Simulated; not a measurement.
# CH4B2BrF: the cost of one run

All numbers are computed with an electronic-structure code through its Python package. Level of theory: PBE+D3(BJ)/cc-pVDZ.

**1. The system**

Bond lengths: C1–B2 1.561 Å, B2–B3 1.637 Å, B3–F4 1.432 Å, B3–Br5 2.028 Å, C1–H6 1.110 Å, C1–H7 1.075 Å, C1–H8 1.161 Å, B2–H9 1.139 Å. Angles: C1–B2–B3 120.2°, C1–B2–H9 120.9°, B3–B2–H9 118.9°, B2–C1–H6 110.4°, B2–C1–H7 112.3°, B2–C1–H8 105.8°, H6–C1–H7 113.3°, H6–C1–H8 105.3°, H7–C1–H8 109.2°, B2–B3–F4 124.3°, B2–B3–Br5 119.6°, F4–B3–Br5 116.0°.

The script holds or builds the structure itself.

**2. The code**

File bde_ch4b2brf.py:

```python
import dft as az


def energy_of(molecule, charge=0, unpaired=0):
    calc = molecule.calculation().basis(gaussian='cc-pVDZ').functional('pbe', dispersion='d3bj')
    if charge:
        calc = calc.charge(charge)
    if unpaired:
        calc = calc.spin('collinear', total=unpaired)
    report = calc.run(threads=1).report
    if report['published_state_doubts']:
        print('  doubts:', report['published_state_doubts'])
    return report['free_energy_ev']

def without(molecule, index):
    rest = az.Crystal.molecule()
    for i, site in enumerate(molecule.cartesian_sites):
        if i != index:
            rest = rest.atom(site.symbol, site.position_ang)
    return rest


def main() -> None:
    geometry = (
        az.Crystal.molecule()
        .atom('C', (-1.1442, -0.6842, 0.0474))
        .atom('B', (0.1924, -0.149, -0.5557))
        .atom('B', (1.1683, 0.8193, 0.3331))
        .atom('F', (0.8929, 1.2282, 1.6779))
        .atom('Br', (2.9479, 1.4212, -0.4321))
        .atom('H', (-1.7135, -1.2525, -0.7169))
        .atom('H', (-0.9901, -1.2344, 0.9581))
        .atom('H', (-1.7882, 0.255, 0.2739))
        .atom('H', (0.523, -0.4499, -1.603))
    )

    whole = energy_of(geometry, 0)
    hydrogen = energy_of(az.Crystal.molecule().atom('H', (0, 0, 0)), 0, 1)
    print(f'E(molecule) = {whole:.5f} eV, E(H) = {hydrogen:.5f} eV')
    for index in [7, 8]:
        radical = energy_of(without(geometry, index), 0, 1)
        print(f'H{index}: homolysis {23.060548 * (radical + hydrogen - whole):.1f} kcal/mol')


if __name__ == '__main__':
    main()
```

**3. The input behind the calls**

The engine receives this input (first run):

```yaml
crystal:
  periodic: [false, false, false]
  atoms:
    - { symbol: C, position_ang: [-1.1442, -0.6842, 0.0474] }
    - { symbol: B, position_ang: [0.1924, -0.149, -0.5557] }
    - { symbol: B, position_ang: [1.1683, 0.8193, 0.3331] }
    - { symbol: F, position_ang: [0.8929, 1.2282, 1.6779] }
    - { symbol: Br, position_ang: [2.9479, 1.4212, -0.4321] }
    - { symbol: H, position_ang: [-1.7135, -1.2525, -0.7169] }
    - { symbol: H, position_ang: [-0.9901, -1.2344, 0.9581] }
    - { symbol: H, position_ang: [-1.7882, 0.255, 0.2739] }
    - { symbol: H, position_ang: [0.523, -0.4499, -1.603] }
basis:
  gaussian:
    orbitals: cc-pVDZ
hamiltonian:
  xc: pbe
  dispersion: d3bj
```

**4. Launch**

Launch:

```console
$ python bde_ch4b2brf.py
```

What time and memory should one allow on 1 thread of Arm Neoverse V1, shared host?

About 21 s, with a peak of 0.28 GiB.
